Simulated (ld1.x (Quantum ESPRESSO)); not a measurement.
# Pseudopotential generation for cobalt: PAW, PBEsol

Aim: build the potential from the settings below, then test how well it stands in for the atom: other configurations, scattering, ghost states and the plane-wave cutoff that it needs.

Method: ld1.x (Quantum ESPRESSO) 7.5, PBEsol, scalar-relativistic.

### Step 1. The atom and the settings

The settings as typed:

- element: cobalt (Co, Z = 27)
- type: PAW
- frozen core: [Ne]
- valence charge: 17
- reference configuration: 3s2 3p6 3d7 4s2 4p0
- partial waves: 3s (bound): rcut 1.05, rcutus 1.20 bohr; 4s (bound): rcut 1.05, rcutus 1.20 bohr; 3p (bound): rcut 1.15, rcutus 1.30 bohr; 4p (bound, empty): rcut 1.15, rcutus 1.30 bohr; 3d (bound): rcut 0.95, rcutus 1.25 bohr; 3d channel at 2.45 Ry: rcut 0.95, rcutus 1.25 bohr
- local potential: all-electron potential smoothed inside 0.90 bohr (lloc = -1)
- core correction: Bessel-smoothed model core inside 0.75 bohr
- augmentation charge: PSQ, inside the norm-conserving radii

The nodes and maxima of the atom's own shells, from an earlier all-electron run, set the scale for the radii.

All-electron outer shells of the reference configuration (PBEsol, scalar-relativistic, ld1.x):

```csv
shell,level (eV),outermost node (bohr),outermost maximum (bohr)
2s,-898.08,0.08,0.21
2p,-769.45,–,0.17
3s,-102.14,0.31,0.66
3p,-65.51,0.28,0.68
3d,-8.23,–,0.66
4s,-5.49,0.96,2.32
4p,-1.25,1.05,3.21
```

### Step 2. The generation run

Input file Co.in:

```
 &input
   title='Co', zed=27., rel=1, dft='PBESOL', iswitch=3,
   config='[Ar] 3d7 4s2 4p0',
   nld=3, rlderiv=1.40, eminld=-10.0, emaxld=5.0, deld=0.04
 /
 &inputp
   pseudotype=3, lpaw=.true., tm=.true., lloc=-1, rcloc=0.90,
   nlcc=.true., new_core_ps=.true., rcore=0.75,
   which_augfun='PSQ', rmatch_augfun_nc=.true.,
   file_pseudopw='Co.UPF', file_wfcaegen='ae.wfc', file_wfcncgen='nc.wfc', file_beta='beta', file_chi='chi', file_wfcusgen='us.wfc'
 /
6
3S  1  0   2.00   0.00  1.05  1.20  0.0
4S  2  0   2.00   0.00  1.05  1.20  0.0
3P  2  1   6.00   0.00  1.15  1.30  0.0
4P  3  1   0.00   0.00  1.15  1.30  0.0
3D  3  2   7.00   0.00  0.95  1.25  0.0
3D  3  2   0.00   2.45  0.95  1.25  0.0
 &test
   configts(1)='3s2 3p6 3d7 4s2 4p0'
 /
```

On the command line:

```console
$ ld1.x < Co.in > Co.out
```

What the program wrote to Co.out (without the banner and most projector matrices):

```text
     Program LD1 v.7.5
     --------------------------- All-electron run ----------------------------

     Co
     scalar relativistic calculation

     atomic number is 27.00
     dft =PBESOL   lsd =0 sic =0 latt =0  beta=0.20 tr2=1.0E-14
     Exchange-correlation= PBESOL
                           (   1   4  10   8   0   0   0)
     mesh =1193 r(mesh) =  99.89935 a.u. xmin = -7.00 dx = 0.01250
     1 Ry =  13.60569312 eV, c = 137.03599908

     n l     nl                  e(Ry)          e(Ha)          e(eV)
     1 0     1S 1( 2.00)      -557.5279      -278.7639     -7585.5535
     2 0     2S 1( 2.00)       -66.0073       -33.0036      -898.0745
     2 1     2P 1( 6.00)       -56.5538       -28.2769      -769.4538
     3 0     3S 1( 2.00)        -7.5070        -3.7535      -102.1374
     3 1     3P 1( 6.00)        -4.8149        -2.4075       -65.5103
     3 2     3D 1( 7.00)        -0.6049        -0.3024        -8.2295
     4 0     4S 1( 2.00)        -0.4034        -0.2017        -5.4889
     4 1     4P 1( 0.00)        -0.0917        -0.0458        -1.2473

     final scf error:  1.3E-15 reached in  29 iterations

     Etot =   -2783.805460 Ry,   -1391.902730 Ha,  -37875.602796 eV

     Ekin =    2819.428734 Ry,    1409.714367 Ha,   38360.282133 eV
     Encl =   -6671.587230 Ry,   -3335.793615 Ha,  -90771.568499 eV
     Eh   =    1184.439232 Ry,     592.219616 Ha,   16115.116720 eV
     Exc  =    -116.086195 Ry,     -58.043098 Ha,   -1579.433151 eV

     normalization and overlap integrals

     s(1S/1S) =  1.000000  <r> =   0.0562  <r2> =    0.0043  r(max) =   0.0366
     s(2S/2S) =  1.000000  <r> =   0.2557  <r2> =    0.0772  r(max) =   0.2131
     s(2P/2P) =  1.000000  <r> =   0.2251  <r2> =    0.0622  r(max) =   0.1723
     s(3S/3S) =  1.000000  <r> =   0.7743  <r2> =    0.6927  r(max) =   0.6648
     s(3P/3P) =  1.000000  <r> =   0.8165  <r2> =    0.7877  r(max) =   0.6816
     s(3D/3D) =  1.000000  <r> =   1.0715  <r2> =    1.5579  r(max) =   0.6648
     s(4S/4S) =  1.000000  <r> =   2.8807  <r2> =    9.6862  r(max) =   2.3202
     s(4P/4P) =  1.000000  <r> =   4.3669  <r2> =   23.2167  r(max) =   3.2113

     ------------------------ End of All-electron run ------------------------

     --------------------- Generating PAW atomic setup --------------------

      Generating local potential from pseudized AE potential:
      Matching radius rcloc =   0.9000

      Local pseudo, rcloc= 0.909 Estimated cut-off energy=    29.98 Ry

      Computing core charge for nlcc:

       r > 0.75 : true rho core
      Core charge pseudized with two Bessel functions
      Integrated core pseudo-charge :   0.51
      Wfc-us  3S rcutus= 1.196  Estimated cut-off energy=    37.18 Ry
      Wfc-us  4S rcutus= 1.196  Estimated cut-off energy=    74.33 Ry
      Wfc-us  3P rcutus= 1.289  Estimated cut-off energy=    50.32 Ry
      Wfc-us  4P rcutus= 1.289  Estimated cut-off energy=    92.74 Ry
      Wfc-us  3D rcutus= 1.258  Estimated cut-off energy=    72.82 Ry
      Wfc-us  3D rcutus= 1.258  Estimated cut-off energy=   120.25 Ry

     Required augmentation: PSQ   radius:    1.300000

     Q pseudized with Bessel functions
     Expected ecutrho=     447.5635 due to l1=  2   l2=  2

     Estimated PAW energy = -373.599374 Ryd

     The PAW screened D coefficients
    14.51304     5.32850     0.00000     0.00000     0.00000     0.00000
     5.32850     1.78839     0.00000     0.00000     0.00000     0.00000
     0.00000     0.00000    -0.32382     0.60830     0.00000     0.00000
     0.00000     0.00000     0.60830     0.13322     0.00000     0.00000
     0.00000     0.00000     0.00000     0.00000    -1.29024    -0.66188
     0.00000     0.00000     0.00000     0.00000    -0.66188    -0.77140

     The PAW descreened D coefficients (US)
     4.27326     0.61450     0.00000     0.00000     0.00000     0.00000
     0.61450    -0.37133     0.00000     0.00000     0.00000     0.00000
     0.00000     0.00000    10.98186     0.20059     0.00000     0.00000
     0.00000     0.00000     0.20059    -0.50814     0.00000     0.00000
     0.00000     0.00000     0.00000     0.00000     6.31013   136.47355
     0.00000     0.00000     0.00000     0.00000   136.47355     3.08705

     ------------------- End of pseudopotential generation -------------------

     [... the all-electron block is printed once more ...]


     Computing logarithmic derivative in   1.39855
     Computing logarithmic derivative in   1.39855
     Computing the partial wave expansion
     R is outside the sphere for l=    0 j= 0.00
     R is outside the sphere for l=    0 j= 0.00
     R is outside the sphere for l=    1 j= 0.00
     R is outside the sphere for l=    1 j= 0.00
     R is outside the sphere for l=    2 j= 0.00
     R is outside the sphere for l=    2 j= 0.00

     ---------------------- Testing the pseudopotential ----------------------

     Co
     scalar relativistic calculation

     atomic number is 27.00   valence charge is 17.00
     dft = SLA  PW   PSX  PSC   lsd =0 sic =0 latt =0  beta=0.20 tr2=1.0E-14
     mesh =1193 r(mesh) =  99.89935 xmin = -7.00 dx = 0.01250

     n l     nl             e AE (Ry)        e PS (Ry)    De AE-PS (Ry)
     1 0     3S   1( 2.00)       -7.50696       -7.50690       -0.00006
     2 1     3P   1( 6.00)       -4.81492       -4.81486       -0.00005
     3 2     3D   1( 7.00)       -0.60486       -0.60482       -0.00004
     2 0     4S   1( 2.00)       -0.40343       -0.40342       -0.00001
     3 1     4P   1( 0.00)       -0.09167       -0.09167       -0.00000

     eps = 5.3E-15  iter = 14

     Etot =   -2783.805460 Ry,   -1391.902730 Ha,  -37875.602796 eV
     Etotps =  -373.599375 Ry,    -186.799688 Ha,   -5083.078452 eV

     Ekin =     327.819510 Ry,     163.909755 Ha,    4460.211650 eV
     Encl =    -836.467162 Ry,    -418.233581 Ha,  -11380.715519 eV
     Ehrt =     251.134660 Ry,     125.567330 Ha,    3416.861114 eV
     Ecxc =    -116.086383 Ry,     -58.043191 Ha,   -1579.435698 eV
     (Ecc =      -0.765140 Ry,      -0.382570 Ha,     -10.410267 eV)

     ---------------------- End of pseudopotential test ----------------------
```

Wall time 4.6 s (1 thread of Intel Xeon Platinum 8488C, shared host). (Generation and the later configuration tests together.)

Partial waves on a coarse radial grid (AE all-electron, PS pseudo):

```csv
r (bohr),4s AE,4s PS
0.065,-0.0234,-0.1139
0.130,0.1365,-0.2202
0.195,0.1591,-0.3121
0.260,0.0793,-0.3841
0.325,-0.0359,-0.4327
0.390,-0.1426,-0.4563
0.455,-0.2205,-0.4554
0.520,-0.2639,-0.4323
0.585,-0.2749,-0.3906
0.650,-0.2592,-0.3349
0.715,-0.2233,-0.2696
0.780,-0.1732,-0.1990
0.845,-0.1142,-0.1266
0.910,-0.0502,-0.0549
0.975,0.0157,0.0146
1.040,0.0811,0.0812
1.105,0.1445,0.1447
1.170,0.2048,0.2048
1.235,0.2613,0.2613
1.300,0.3135,0.3135
1.365,0.3613,0.3613
1.430,0.4045,0.4045
1.495,0.4434,0.4434
1.560,0.4779,0.4779
1.625,0.5084,0.5084
1.690,0.5350,0.5350
```

### Step 3. Testing the new file in other configurations

Input file Co.test.in:

```
 &input
   title='Co', zed=27., rel=1, dft='PBESOL', iswitch=2,
   config='[Ar] 3d7 4s2 4p0'
 /
 &test
   file_pseudo='Co.UPF', nconf=8,
   configts(1)='3s2 3p6 3d7 4s2 4p0',
   configts(2)='3s2 3p6 3d7 4s1 4p0',
   configts(3)='3s2 3p6 3d7 4s0 4p0',
   configts(4)='3s2 3p6 3d6 4s0 4p0',
   configts(5)='3s2 3p6 3d8 4s0 4p0',
   configts(6)='3s2 3p6 3d6 4s2 4p1',
   configts(7)='3s2 3p6 3d7 4s1 4p1',
   configts(8)='3s2 3p6 3d5 4s0 4p0'
 /
```

On the command line:

```console
$ ld1.x < Co.test.in > Co.test.out
```

Co.test.out, the pseudopotential blocks:

```text
     ---------------------- Testing the pseudopotential ----------------------

     Co
     scalar relativistic calculation

     atomic number is 27.00   valence charge is 17.00
     dft =SLA  PW   PSX  PSC   lsd =0 sic =0 latt =0  beta=0.20 tr2=1.0E-14
     mesh =1193 r(mesh) =  99.89935 xmin = -7.00 dx = 0.01250

     n l     nl             e AE (Ry)        e PS (Ry)    De AE-PS (Ry)
     1 0     3S   1( 2.00)       -7.50696       -7.50690       -0.00006
     2 1     3P   1( 6.00)       -4.81492       -4.81486       -0.00005
     3 2     3D   1( 7.00)       -0.60486       -0.60482       -0.00004
     2 0     4S   1( 2.00)       -0.40343       -0.40342       -0.00001
     3 1     4P   1( 0.00)       -0.09167       -0.09167       -0.00000

     eps = 4.3E-15  iter = 21

     Etot =   -2783.805460 Ry,   -1391.902730 Ha,  -37875.602796 eV
     Etotps =  -373.599376 Ry,    -186.799688 Ha,   -5083.078458 eV

     Ekin =     327.819509 Ry,     163.909755 Ha,    4460.211641 eV
     Encl =    -836.467162 Ry,    -418.233581 Ha,  -11380.715517 eV
     Ehrt =     251.134660 Ry,     125.567330 Ha,    3416.861116 eV
     Ecxc =    -116.086383 Ry,     -58.043191 Ha,   -1579.435698 eV
     (Ecc =      -0.765140 Ry,      -0.382570 Ha,     -10.410267 eV)

     ---------------------- End of pseudopotential test ----------------------

     ---------------------- Testing the pseudopotential ----------------------

     Co
     [...]
     n l     nl             e AE (Ry)        e PS (Ry)    De AE-PS (Ry)
     1 0     3S   1( 2.00)       -8.15564       -8.15473       -0.00091
     2 1     3P   1( 6.00)       -5.46461       -5.46373       -0.00089
     3 2     3D   1( 7.00)       -1.24860       -1.24790       -0.00069
     2 0     4S   1( 1.00)       -0.93769       -0.93768       -0.00001
     3 1     4P   1( 0.00)       -0.54515       -0.54515        0.00001

     eps = 2.8E-15  iter = 19

     Etot =   -2783.140642 Ry,   -1391.570321 Ha,  -37866.557492 eV
     Etotps =  -372.934495 Ry,    -186.467247 Ha,   -5074.032292 eV
     dEtot_ae =       0.664818 Ry
     dEtot_ps =       0.664881 Ry,   Delta E=      -0.000063 Ry

     [...]
     ---------------------- End of pseudopotential test ----------------------

     ---------------------- Testing the pseudopotential ----------------------

     Co
     [...]
     n l     nl             e AE (Ry)        e PS (Ry)    De AE-PS (Ry)
     1 0     3S   1( 2.00)       -8.90546       -8.90482       -0.00064
     2 1     3P   1( 6.00)       -6.21507       -6.21435       -0.00072
     3 2     3D   1( 7.00)       -1.98701       -1.98644       -0.00057
     2 0     4S   1( 0.00)       -1.52376       -1.52371       -0.00005
     3 1     4P   1( 0.00)       -1.06215       -1.06217        0.00002

     eps = 9.1E-15  iter = 23

     Etot =   -2781.913433 Ry,   -1390.956717 Ha,  -37849.860468 eV
     Etotps =  -371.707206 Ry,    -185.853603 Ha,   -5057.334170 eV
     dEtot_ae =       1.892026 Ry
     dEtot_ps =       1.892170 Ry,   Delta E=      -0.000144 Ry

     [...]
     ---------------------- End of pseudopotential test ----------------------
```

5 tests gave no usable energy difference (3s2 3p6 3d6 4s0 4p0; 3s2 3p6 3d8 4s0 4p0; 3s2 3p6 3d6 4s2 4p1; 3s2 3p6 3d7 4s1 4p1; others); the test run stopped with "negative rho".

Energies count from the reference configuration 3s2 3p6 3d7 4s2 4p0; the error is all-electron less pseudo. The frozen-core shift comes from a second all-electron run, not shown, with the core orbitals held at their reference shape; it is that run's ΔE less the relaxed one.

| valence configuration | charge | ΔE all-electron (eV) | error AE − PS (meV) | frozen-core shift (meV) |
| --- | --- | --- | --- | --- |
| 3s2 3p6 3d7 4s1 4p0 | +1 | 9.045 | -0.9 | +1.0 |
| 3s2 3p6 3d7 4s0 4p0 | +2 | 25.742 | -2.0 | +2.6 |

### Step 4. Does it scatter like the atom?

Taken from the files of the generation run. The phase is arctan(r·u′/u) with u = r·R, unwrapped, with energies in Ry. A pole is an energy at which the radial function vanishes at the test radius. The pseudo phase is shifted by a multiple of π to meet the all-electron one at the reference energy. Levels narrower than the energy grid can be missing from the poles. Left out: p, where the overlap operator is not positive , so their phases aren't trusted. The last column is the largest difference on the grid between −1 and +1 Ry.

| channel | radius (bohr) | reference (Ry) | poles AE | poles PS | window around the reference with phases within 0.05 rad (Ry) | largest difference near zero (rad) |
| --- | --- | --- | --- | --- | --- | --- |
| s | 1.40 | -0.40 | -6.66 | -6.66 | the whole range | 0.000 |
| d | 1.40 | -0.60 | 0.94 | 0.94 | the whole range | 0.000 |

Phases (rad) along the scan:

```csv
E (Ry),d AE,d PS,s AE,s PS
-10.00,1.343,1.342,1.180,1.180
-9.52,1.336,1.336,1.114,1.115
-9.04,1.330,1.329,0.992,0.992
-8.56,1.323,1.322,0.684,0.684
-8.08,1.315,1.314,-0.300,-0.300
-7.60,1.306,1.305,-1.186,-1.186
-7.12,1.296,1.295,-1.459,-1.458
-6.64,1.284,1.284,-1.574,-1.573
-6.16,1.271,1.271,-1.638,-1.638
-5.68,1.256,1.256,-1.681,-1.681
-5.20,1.239,1.238,-1.714,-1.713
-4.72,1.217,1.217,-1.740,-1.740
-4.24,1.190,1.190,-1.763,-1.763
-3.76,1.156,1.155,-1.784,-1.784
-3.28,1.109,1.108,-1.805,-1.805
-2.80,1.041,1.041,-1.826,-1.826
-2.32,0.934,0.933,-1.847,-1.847
-1.84,0.739,0.738,-1.870,-1.870
-1.36,0.323,0.322,-1.894,-1.894
-0.88,-0.449,-0.450,-1.922,-1.922
-0.40,-1.062,-1.062,-1.953,-1.953
0.08,-1.348,-1.348,-1.989,-1.989
0.56,-1.495,-1.495,-2.031,-2.031
1.04,-1.586,-1.586,-2.082,-2.082
1.52,-1.650,-1.650,-2.145,-2.145
2.00,-1.700,-1.700,-2.225,-2.225
2.48,-1.744,-1.744,-2.328,-2.328
2.96,-1.784,-1.784,-2.464,-2.463
3.44,-1.824,-1.824,-2.644,-2.642
3.92,-1.865,-1.865,-2.876,-2.873
4.40,-1.910,-1.911,-3.152,-3.148
4.88,-1.962,-1.963,-3.440,-3.435
```

### Step 5. Cutoff and ghost test in a Bessel basis

This step uses the generator's waves and projectors in a separate script. Basis: spherical Bessel functions vanishing at 20 bohr, q² up to the cutoff; potential fixed at the reference.

No cutoffs are read. The overlap operator is not positive in p (lowest eigenvalue -0.461), so the test is not defined there. The ghost test is not conclusive.

### Step 6. What came out

| quantity | value |
| --- | --- |
| cutoffs | not determined |
| bound ghosts | not determined |
| largest test error (AE − PS) | -2.0 meV, for 3s2 3p6 3d7 4s0 4p0 (5 tests unsolved) |
| largest phase difference near zero energy, channels read | 0.000 rad |
| lowest eigenvalue of the overlap (Bessel basis) | -0.461 (p) |
| density cutoff estimated by the generator | 448 Ry |

What this shows: The overlap operator is not positive definite in p, so a plane-wave run would break down once the basis is large enough. By total energies transferability is very good where solved: the largest error is 2.0 meV on 25.7 eV, for 3s2 3p6 3d7 4s0 4p0. The test run broke off, so later configurations gave nothing; the verdict rests on few tests. No cutoffs are read. Ghosts could not be judged. Near zero energy the phases of the channels with partial waves that could be evaluated agree within 0.001 rad.
